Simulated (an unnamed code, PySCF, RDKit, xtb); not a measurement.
# C3H10B2N2: ranking a sample of isomers, part 2 of 2

Which of a sample of isomers of C3H10B2N2 is the most stable in the gas at 298.15 K, and what are its properties? The sample is small against all isomers, and the most stable one of this formula need not be in it.

xtb, the unnamed code and PySCF; isolated molecules.

**11. c933d at CCSD(T)/def2-SVP**

The input, input.yaml:

```yaml
crystal:
  periodic: [false, false, false]
  atoms:
    - {symbol: C, position_ang: [0.362551, 0.772006, 0.201068]}
    - {symbol: C, position_ang: [0.934606, 2.028825, 0.810776]}
    - {symbol: C, position_ang: [0.728840, 3.276642, 0.383034]}
    - {symbol: B, position_ang: [-1.512630, 0.496145, -4.535785]}
    - {symbol: B, position_ang: [-0.475915, 0.580699, -2.198013]}
    - {symbol: N, position_ang: [-1.517268, 0.842865, -3.171345]}
    - {symbol: N, position_ang: [-0.603695, 0.980458, -0.857313]}
    - {symbol: H, position_ang: [-0.561943, -0.085275, -4.998046]}
    - {symbol: H, position_ang: [-2.463159, 0.785652, -5.225048]}
    - {symbol: H, position_ang: [-2.346516, 1.331342, -2.837305]}
    - {symbol: H, position_ang: [0.521542, 0.001574, -2.548395]}
    - {symbol: H, position_ang: [-1.436045, 1.477403, -0.548906]}
    - {symbol: H, position_ang: [1.186682, 0.158815, -0.202311]}
    - {symbol: H, position_ang: [-0.078660, 0.164440, 1.016885]}
    - {symbol: H, position_ang: [1.572177, 1.858073, 1.687632]}
    - {symbol: H, position_ang: [0.106200, 3.485843, -0.491538]}
    - {symbol: H, position_ang: [1.183955, 4.132516, 0.888145]}
basis:
  gaussian: {orbitals: def2-SVP}
correlation: {method: ccsd_t, frozen_orbitals: {"N": 1, H: 0, C: 1, B: 1}}
```

The run is started by

```
$ dft run input.yaml --threads 4 --pin off --max-ram 7830MiB --events-out events.jsonl --progress --plain --runs-dir runs
```

Output, shortened:

```text
Warning: RAYON_NUM_THREADS=4 ignored (pool sized by the plan → 4); use --threads N
Functional definition: HF
  name "HF"
[...]
1526 factors; integrals over basis functions are off by at most 1.2e-3 eV
[...]
mean field -7553.27191430 eV, -277.5776230590 hartree, gradient 4.1e-6 eV, S^2 0.000000; 0 other end points of the search recorded, 0 dependent functions left out
7 core orbitals not correlated: weight in the atoms' cores, before any rotation towards them, 1.000 or more for the frozen orbitals, at most 0.000 for the correlated occupied ones
reference -7553.27191430 eV, -277.5776230590 hartree; 19, 19 occupied and 122, 122 virtual orbitals, 1526 factors
second order -24.75451998 eV of doubles, -0.00000000 eV of singles
cycle   1  -25.92995885 eV  change    -1.2e0 eV  update   1.1e-1
[...]
cycle   9  -26.80126967 eV  change   -2.3e-5 eV  update   3.9e-5
perturbative correction -0.87623407 eV, -0.0322010081 hartree
Total energy: -7580.94941804 eV, -278.5947525608 hartree
```

It took 38 s on 4 threads of Arm Neoverse V1, shared host; peak memory 1.4 GiB.

**12. Free energies and the winner**

Energies in kcal/mol from c101d; G adds the thermal terms to the CCSD(T)/def2-SVP + MP2/def2-TZVPP - MP2/def2-SVP energy. The columns left of the relaxed level are at the tight-binding geometries.

```
label     SMILES     spin  GFN2-xTB  HF/STO-3G  r2SCAN-D4/def2-SVP  B3LYP/def2-SVP  HF/def2-SVP  MP2/def2-SVP  CCSD(T)/def2-SVP + MP2/def2-TZVPP - MP2/def2-SVP     G  share at equilibrium     T1
c101d  BN1CCNB1C  singlet       0.0        0.0                 0.0             0.0          0.0           0.0                                               0.0   0.0               100.0 %  0.013
c933d   BNBNCC=C  singlet      24.5       55.1                24.6            19.5         18.6          23.8                                              20.7  18.0               < 0.1 %  0.013
c011d  BNBNC1CC1  singlet      18.0       48.7                26.4            24.4         24.3          24.2                                              25.6  24.6               < 0.1 %  0.012
```

Lowest found: c101d, `BN1CCNB1C`, a singlet. Some bond lengths: C1–C2 1.543 Å, C3–B5 1.573 Å, C1–N6 1.479 Å, B4–N6 1.400 Å, B5–N6 1.471 Å, C2–N7 1.458 Å, B5–N7 1.409 Å, B4–H8 1.208 Å, B4–H9 1.211 Å, C1–H10 1.104 Å, C1–H11 1.100 Å, C2–H12 1.103 Å, C2–H13 1.108 Å, N7–H14 1.012 Å, C3–H15 1.103 Å, C3–H16 1.102 Å. Some angles: C1–C2–N7 102.8°, C2–C1–N6 105.6°, C3–B5–N6 126.2°, C3–B5–N7 126.6°, N6–B5–N7 107.2°, C1–N6–B4 123.8°, C1–N6–B5 107.8°, B4–N6–B5 128.4°, C2–N7–B5 112.6°, C1–C2–H12 111.6°.

```xyz
17

C    -0.4336   -0.2603    0.8435
C    -0.9087    1.1265    0.3603
C    -2.5481   -1.2087   -2.3040
B    -0.2131   -2.4745   -0.3808
B    -1.7691   -0.5431   -1.1103
N    -0.7780   -1.2007   -0.2443
N    -1.8777    0.7934   -0.6773
H    -0.5681   -3.1878   -1.2883
H     0.6278   -2.8490    0.4059
H    -0.9737   -0.5459    1.7634
H     0.6415   -0.2822    1.0735
H    -1.3528    1.7123    1.1831
H    -0.0683    1.7225   -0.0468
H    -2.4167    1.5321   -1.1100
H    -1.8455   -1.5713   -3.0735
H    -3.2550   -0.5176   -2.7901
H    -3.1137   -2.0931   -1.9658
```

**13. Density, orbitals and dipole (PBE0/def2-SVPD)**

The input, input.yaml:

```yaml
crystal:
  periodic: [false, false, false]
  atoms:
    - {symbol: C, position_ang: [-0.433648, -0.260282, 0.843535]}
    - {symbol: C, position_ang: [-0.908667, 1.126478, 0.360349]}
    - {symbol: C, position_ang: [-2.548092, -1.208673, -2.304032]}
    - {symbol: B, position_ang: [-0.213130, -2.474517, -0.380761]}
    - {symbol: B, position_ang: [-1.769092, -0.543138, -1.110348]}
    - {symbol: N, position_ang: [-0.778023, -1.200665, -0.244310]}
    - {symbol: N, position_ang: [-1.877683, 0.793435, -0.677253]}
    - {symbol: H, position_ang: [-0.568107, -3.187810, -1.288311]}
    - {symbol: H, position_ang: [0.627765, -2.849046, 0.405869]}
    - {symbol: H, position_ang: [-0.973669, -0.545885, 1.763409]}
    - {symbol: H, position_ang: [0.641502, -0.282242, 1.073499]}
    - {symbol: H, position_ang: [-1.352754, 1.712282, 1.183059]}
    - {symbol: H, position_ang: [-0.068280, 1.722545, -0.046846]}
    - {symbol: H, position_ang: [-2.416714, 1.532080, -1.110010]}
    - {symbol: H, position_ang: [-1.845488, -1.571252, -3.073548]}
    - {symbol: H, position_ang: [-3.254960, -0.517627, -2.790089]}
    - {symbol: H, position_ang: [-3.113671, -2.093129, -1.965811]}
basis:
  gaussian:
    orbitals: def2-SVPD
hamiltonian:
  xc: {name: PBE0}
output: {forces: true, orbitals: {seedname: orbitals}}
```

The run is started by

```
$ dft run input.yaml --threads 4 --pin off --max-ram 7830MiB --events-out events.jsonl --progress --plain --runs-dir runs
```

Output, shortened:

```text
Warning: RAYON_NUM_THREADS=4 ignored (pool sized by the plan → 4); use --threads N
Functional definition: PBE0
  name "PBE0"
[...]
1815 factors; their error is unknown
[...]
mean field -7595.40305811 eV, -279.1259140364 hartree, gradient 5.1e-5 eV, S^2 0.000000; 0 other end points of the search recorded, 0 dependent functions left out
[...]
reference -7595.40309986 eV, -279.1259155707 hartree; 26, 26 occupied and 194, 194 virtual orbitals, 1815 factors
[...]
Atom 12 at    -0.068280     1.722545    -0.046846 Å, force    -0.087795    -0.078528     0.005616 eV/Å
Atom 13 at    -2.416714     1.532080    -1.110010 Å, force     0.088829    -0.165801     0.084420 eV/Å
Atom 14 at    -1.845488    -1.571252    -3.073548 Å, force    -0.045369     0.024463     0.059435 eV/Å
Atom 15 at    -3.254960    -0.517627    -2.790089 Å, force     0.066233    -0.046939     0.049037 eV/Å
Atom 16 at    -3.113671    -2.093129    -1.965811 Å, force     0.047040     0.059661    -0.017205 eV/Å
Dipole moment:    -0.120037     0.559629     0.103403 e Å
```

Run time: 6.6 s. Hardware: 4 threads of Arm Neoverse V1, shared host; peak memory 0.71 GiB.

**14. Electronic excitations (TD-PBE0/def2-SVPD)**

An in-house driver calls PySCF's response routines at TD-PBE0/def2-SVPD; it has no typed input.

Output:

```text
coarse grid: 13760 points
cycle   1  E = -279.0418326798  dE =  6.172e-01  |g| = 4.294e-01  |ddm| = 6.975e+00
cycle   2  E = -279.0295328270  dE =  1.230e-02  |g| = 5.017e-01  |ddm| = 1.878e+00
cycle   3  E = -279.0902429894  dE = -6.071e-02  |g| = 8.400e-02  |ddm| = 7.462e-01
cycle   4  E = -279.0916980909  dE = -1.455e-03  |g| = 3.005e-02  |ddm| = 1.632e-01
cycle   5  E = -279.0919039318  dE = -2.058e-04  |g| = 6.549e-03  |ddm| = 4.934e-02
cycle   6  E = -279.0919142990  dE = -1.037e-05  |g| = 2.070e-03  |ddm| = 1.485e-02
cycle   7  E = -279.0919152739  dE = -9.749e-07  |g| = 6.566e-04  |ddm| = 3.930e-03
final grid: 131744 points
cycle   8  E = -279.1259708921  dE = -3.492e-05  |g| = 8.237e-03  |ddm| = 1.923e-01
cycle   9  E = -279.1259596920  dE =  1.120e-05  |g| = 1.081e-02  |ddm| = 3.072e-02
cycle  10  E = -279.1259878366  dE = -2.814e-05  |g| = 1.436e-03  |ddm| = 1.544e-02
cycle  11  E = -279.1259883148  dE = -4.782e-07  |g| = 1.850e-04  |ddm| = 2.305e-03
cycle  12  E = -279.1259883216  dE = -6.818e-09  |g| = 6.575e-05  |ddm| = 5.084e-04
cycle  13  E = -279.1259883226  dE = -1.012e-09  |g| = 2.503e-05  |ddm| = 1.694e-04
cycle  14  E = -279.1259883228  dE = -1.398e-10  |g| = 7.522e-06  |ddm| = 4.350e-05
converged SCF energy = -279.1259883228

Static polarisability (au): isotropic 79.383, principal 59.642 84.284 94.223

Singlet excitations
state   eV       nm        f      main configurations
  1   5.9061    209.9   0.21733   H->L 0.97
  2   6.1104    202.9   0.00419   H->L+1 0.96
  3   6.5401    189.6   0.00110   H-1->L 0.91
  4   7.0106    176.9   0.00509   H->L+2 0.93
  5   7.1228    174.1   0.00144   H->L+3 0.86
  6   7.2279    171.5   0.03929   H->L+4 0.72, H-2->L 0.24
  7   7.4640    166.1   0.02267   H-2->L 0.65, H->L+4 0.25
  8   7.8584    157.8   0.00658   H-2->L+1 0.32, H-1->L+1 0.26, H->L+5 0.21

Triplet excitations (Tamm-Dancoff, eV): 4.7716 5.9030 5.9640
```

The roots found:

```
excited state  energy (eV)  strength
            1        5.906    0.2173
            2        6.110    0.0042
            3        6.540    0.0011
            4        7.011    0.0051
            5        7.123    0.0014
            6        7.228    0.0393
            7        7.464    0.0227
            8        7.858    0.0066
```

**15. NMR shieldings (GIAO PBE0/pcSseg-1)**

An in-house driver calls PySCF's response routines at GIAO PBE0/pcSseg-1; it has no typed input.

Output:

```text
coarse grid: 13760 points
cycle   1  E = -279.1889165115  dE =  6.773e-01  |g| = 4.396e-01  |ddm| = 3.477e+00
cycle   2  E = -279.1799786836  dE =  8.938e-03  |g| = 5.006e-01  |ddm| = 7.879e-01
cycle   3  E = -279.2385918501  dE = -5.861e-02  |g| = 8.435e-02  |ddm| = 4.451e-01
cycle   4  E = -279.2399897928  dE = -1.398e-03  |g| = 3.000e-02  |ddm| = 7.110e-02
cycle   5  E = -279.2401841136  dE = -1.943e-04  |g| = 6.851e-03  |ddm| = 2.218e-02
cycle   6  E = -279.2401948987  dE = -1.079e-05  |g| = 2.177e-03  |ddm| = 7.228e-03
cycle   7  E = -279.2401959228  dE = -1.024e-06  |g| = 6.963e-04  |ddm| = 1.989e-03
final grid: 131744 points
cycle   8  E = -279.2748650045  dE = -3.600e-05  |g| = 8.461e-03  |ddm| = 2.483e-02
cycle   9  E = -279.2748544839  dE =  1.052e-05  |g| = 1.095e-02  |ddm| = 1.505e-02
cycle  10  E = -279.2748825273  dE = -2.804e-05  |g| = 1.454e-03  |ddm| = 8.551e-03
cycle  11  E = -279.2748829997  dE = -4.725e-07  |g| = 2.101e-04  |ddm| = 9.897e-04
cycle  12  E = -279.2748830080  dE = -8.312e-09  |g| = 7.345e-05  |ddm| = 1.917e-04
cycle  13  E = -279.2748830093  dE = -1.265e-09  |g| = 2.569e-05  |ddm| = 7.870e-05
cycle  14  E = -279.2748830094  dE = -1.385e-10  |g| = 8.585e-06  |ddm| = 2.201e-05
converged SCF energy = -279.2748830094

GIAO shielding tensors (ppm)
atom      isotropic    diamagn.    paramagn.     s11        s22        s33       span
  0 C      128.569     248.046    -119.477     92.644    128.798    164.264     71.620
  1 C      136.202     248.414    -112.213    113.646    131.767    163.192     49.546
  2 C      187.777     250.466     -62.689    180.472    190.487    192.372     11.900
  3 B       58.691     196.255    -137.565     24.493     35.114    116.465     91.972
  4 B       64.872     195.054    -130.181     27.264     71.995     95.358     68.094
  5 N       83.438     323.662    -240.223    -56.520    105.528    201.307    257.827
  6 N      157.822     322.965    -165.143     84.654    168.306    220.506    135.852
  7 H       26.099      30.966      -4.867     23.883     25.353     29.060      5.177
  8 H       26.044      30.472      -4.428     24.232     25.743     28.158      3.926
  9 H       27.449      30.410      -2.961     22.720     26.505     33.124     10.404
 10 H       27.624      32.472      -4.848     23.988     26.712     32.172      8.184
 11 H       28.045      29.845      -1.801     24.092     26.124     33.919      9.827
 12 H       27.817      31.649      -3.832     23.044     26.134     34.271     11.227
 13 H       28.115      31.676      -3.561     21.647     27.355     35.344     13.697
 14 H       30.712      29.654       1.058     26.459     28.411     37.265     10.806
 15 H       31.023      27.698       3.326     26.362     29.601     37.108     10.746
 16 H       30.732      27.625       3.107     26.563     28.367     37.265     10.702
```

Isotropic shieldings, averaged over atoms that the bond graph makes equivalent (absolute, not shifts):

```
        atoms  shielding (ppm)
           C1            128.6
           C2            136.2
           C3            187.8
           B4             58.7
           B5             64.9
           N6             83.4
           N7            157.8
       H8, H9            26.07
     H10, H11            27.54
     H12, H13            27.93
          H14            28.12
H15, H16, H17            30.82
```

**16. The cation at the same geometry (PBE0/def2-SVPD)**

The input, input.yaml:

```yaml
crystal:
  periodic: [false, false, false]
  atoms:
    - symbol: C
      position_ang: [-0.433648, -0.260282, 0.843535]
    - symbol: C
      position_ang: [-0.908667, 1.126478, 0.360349]
    - symbol: C
      position_ang: [-2.548092, -1.208673, -2.304032]
    - symbol: B
      position_ang: [-0.213130, -2.474517, -0.380761]
    - symbol: B
      position_ang: [-1.769092, -0.543138, -1.110348]
    - symbol: N
      position_ang: [-0.778023, -1.200665, -0.244310]
    - symbol: N
      position_ang: [-1.877683, 0.793435, -0.677253]
    - symbol: H
      position_ang: [-0.568107, -3.187810, -1.288311]
    - symbol: H
      position_ang: [0.627765, -2.849046, 0.405869]
    - symbol: H
      position_ang: [-0.973669, -0.545885, 1.763409]
    - symbol: H
      position_ang: [0.641502, -0.282242, 1.073499]
    - symbol: H
      position_ang: [-1.352754, 1.712282, 1.183059]
    - symbol: H
      position_ang: [-0.068280, 1.722545, -0.046846]
    - symbol: H
      position_ang: [-2.416714, 1.532080, -1.110010]
    - symbol: H
      position_ang: [-1.845488, -1.571252, -3.073548]
    - symbol: H
      position_ang: [-3.254960, -0.517627, -2.790089]
    - symbol: H
      position_ang: [-3.113671, -2.093129, -1.965811]
basis:
  gaussian: {orbitals: def2-SVPD}
total_charge: 1
magnetization: {spin_polarized: true, initial_magnetization: 1}
hamiltonian: {xc: {name: PBE0}}
```

The run is started by

```
$ dft run input.yaml --threads 4 --pin off --max-ram 7830MiB --events-out events.jsonl --progress --plain --runs-dir runs
```

Output, shortened:

```text
Warning: RAYON_NUM_THREADS=4 ignored (pool sized by the plan → 4); use --threads N
[... 2 set-up lines as earlier in the session ...]
[...]
1815 factors; their error is unknown
[...]
mean field -7586.59448505 eV, -278.8022049472 hartree, gradient 6.7e-5 eV, S^2 0.764337; 2 other end points of the search recorded, 0 dependent functions left out
reference -7586.59452247 eV, -278.8022063224 hartree; 26, 25 occupied and 194, 195 virtual orbitals, 1815 factors
Total energy: -7586.59452247 eV, -278.8022063224 hartree
```

Run time: 11 s. Hardware: 4 threads of Arm Neoverse V1, shared host; peak memory 0.86 GiB.

Difference from the parent: 8.81 eV.

**17. The anion at the same geometry (PBE0/def2-SVPD)**

The input, input.yaml:

```yaml
crystal:
  periodic: [false, false, false]
  atoms:
    - {symbol: C, position_ang: [-0.433648, -0.260282, 0.843535]}
    - {symbol: C, position_ang: [-0.908667, 1.126478, 0.360349]}
    - {symbol: C, position_ang: [-2.548092, -1.208673, -2.304032]}
    - {symbol: B, position_ang: [-0.213130, -2.474517, -0.380761]}
    - {symbol: B, position_ang: [-1.769092, -0.543138, -1.110348]}
    - {symbol: "N", position_ang: [-0.778023, -1.200665, -0.244310]}
    - {symbol: N, position_ang: [-1.877683, 0.793435, -0.677253]}
    - {symbol: H, position_ang: [-0.568107, -3.187810, -1.288311]}
    - {symbol: H, position_ang: [0.627765, -2.849046, 0.405869]}
    - {symbol: H, position_ang: [-0.973669, -0.545885, 1.763409]}
    - {symbol: H, position_ang: [0.641502, -0.282242, 1.073499]}
    - {symbol: H, position_ang: [-1.352754, 1.712282, 1.183059]}
    - {symbol: H, position_ang: [-0.068280, 1.722545, -0.046846]}
    - {symbol: H, position_ang: [-2.416714, 1.532080, -1.110010]}
    - {symbol: H, position_ang: [-1.845488, -1.571252, -3.073548]}
    - {symbol: H, position_ang: [-3.254960, -0.517627, -2.790089]}
    - {symbol: H, position_ang: [-3.113671, -2.093129, -1.965811]}
basis:
  gaussian:
    orbitals: def2-SVPD
scf:
  lower_state_search: "off"
magnetization:
  spin_polarized: true
  initial_magnetization: 1
total_charge: -1
hamiltonian:
  xc: {name: PBE0}
```

The run is started by

```
$ dft run input.yaml --threads 4 --pin off --max-ram 7830MiB --events-out events.jsonl --progress --plain --runs-dir runs
```

Output, shortened:

```text
Warning: RAYON_NUM_THREADS=4 ignored (pool sized by the plan → 4); use --threads N
[... 2 set-up lines as earlier in the session ...]
[...]
1815 factors; their error is unknown
[...]
a density is far from that of the atoms, so the factors are made again for it
2214 factors; integrals over basis functions are off by at most 8.8e-4 eV
mean field -7594.17767715 eV, -279.0808821169 hartree, gradient 2.6e-6 eV, S^2 0.751791; 0 other end points of the search recorded, 0 dependent functions left out
reference -7594.17772503 eV, -279.0808838763 hartree; 27, 26 occupied and 193, 194 virtual orbitals, 2214 factors
Total energy: -7594.17772503 eV, -279.0808838763 hartree
Checks for a lower state left out: stability, starts, cluster_reference, orbital_swaps, neighbouring_geometries, increment
```

Run time: 15 s. Hardware: 4 threads of Arm Neoverse V1, shared host; peak memory 0.82 GiB.

Parent less the species with the added electron: -1.23 eV. The extra electron isn't bound at this geometry, so the number measures the basis, not the molecule.

**18. The triplet at the same geometry (PBE0/def2-SVPD)**

The input, input.yaml:

```yaml
crystal:
  periodic: [false, false, false]
  atoms:
    - symbol: C
      position_ang: [-0.433648, -0.260282, 0.843535]
    - symbol: C
      position_ang: [-0.908667, 1.126478, 0.360349]
    - symbol: C
      position_ang: [-2.548092, -1.208673, -2.304032]
    - symbol: B
      position_ang: [-0.213130, -2.474517, -0.380761]
    - symbol: B
      position_ang: [-1.769092, -0.543138, -1.110348]
    - symbol: N
      position_ang: [-0.778023, -1.200665, -0.244310]
    - symbol: "N"
      position_ang: [-1.877683, 0.793435, -0.677253]
    - symbol: H
      position_ang: [-0.568107, -3.187810, -1.288311]
    - symbol: H
      position_ang: [0.627765, -2.849046, 0.405869]
    - symbol: H
      position_ang: [-0.973669, -0.545885, 1.763409]
    - symbol: H
      position_ang: [0.641502, -0.282242, 1.073499]
    - symbol: H
      position_ang: [-1.352754, 1.712282, 1.183059]
    - symbol: H
      position_ang: [-0.068280, 1.722545, -0.046846]
    - symbol: H
      position_ang: [-2.416714, 1.532080, -1.110010]
    - symbol: H
      position_ang: [-1.845488, -1.571252, -3.073548]
    - symbol: H
      position_ang: [-3.254960, -0.517627, -2.790089]
    - symbol: H
      position_ang: [-3.113671, -2.093129, -1.965811]
basis:
  gaussian:
    orbitals: def2-SVPD
magnetization:
  spin_polarized: true
  initial_magnetization: 2
total_charge: 0
hamiltonian:
  xc: {name: PBE0}
```

The run is started by

```
$ dft run input.yaml --threads 4 --pin off --max-ram 7830MiB --events-out events.jsonl --progress --plain --runs-dir runs
```

Output, shortened:

```text
Warning: RAYON_NUM_THREADS=4 ignored (pool sized by the plan → 4); use --threads N
[... 2 set-up lines as earlier in the session ...]
[...]
1815 factors; their error is unknown
[...]
mean field -7590.40504830 eV, -278.9422405638 hartree, gradient 1.2e-5 eV, S^2 2.012631; 7 other end points of the search recorded, 0 dependent functions left out
reference -7590.40509074 eV, -278.9422421234 hartree; 27, 25 occupied and 193, 195 virtual orbitals, 1815 factors
Total energy: -7590.40509074 eV, -278.9422421234 hartree
```

It took 19 s on 4 threads of Arm Neoverse V1, shared host; peak memory 0.87 GiB.

It lies 5.00 eV above the singlet.

**19. Summary of results**

This closing draws on all 2 parts.

| quantity | value |
| --- | --- |
| lowest structure found | BN1CCNB1C, singlet |
| next finalist | BNBNCC=C, singlet, 18.0 kcal/mol higher in G |
| share at equilibrium, among the finalists | 100.0 % |
| funnel | 29 starts, 17 minima at GFN2-xTB, 7 screening runs, 3 relaxed, 3 ranked |
| dipole moment (PBE0/def2-SVPD) | 2.79 D |
| HOMO energy (PBE0/def2-SVPD) | -6.95 eV |
| LUMO energy (PBE0/def2-SVPD) | -0.21 eV |
| HOMO–LUMO gap (PBE0/def2-SVPD) | 6.74 eV |
| lowest excitation (TD-PBE0/def2-SVPD) | 5.91 eV (f = 0.217) |
| lowest triplet excitation, same level, Tamm-Dancoff | 4.77 eV |
| vertical ionisation energy | 8.81 eV |
| vertical electron affinity | -1.23 eV (unbound: the value depends on the basis) |
| vertical triplet less singlet | +5.00 eV |

**Reading.** The lowest structure found is `BN1CCNB1C`. Among the finalists first place is clear (18.0 kcal/mol); structures outside the list aren't covered. GFN2-xTB, HF/STO-3G, r2SCAN-D4/def2-SVP, B3LYP/def2-SVP, HF/def2-SVP and MP2/def2-SVP already put its bonding pattern lowest among the structures in one piece. One minimum inside the window was never screened. Lowest found is not proven lowest: the search is finite, and each finalist counts with one conformer. Only 8 drawn patterns were tried, so whole families of isomers are missing, and the result ranks this sample alone.
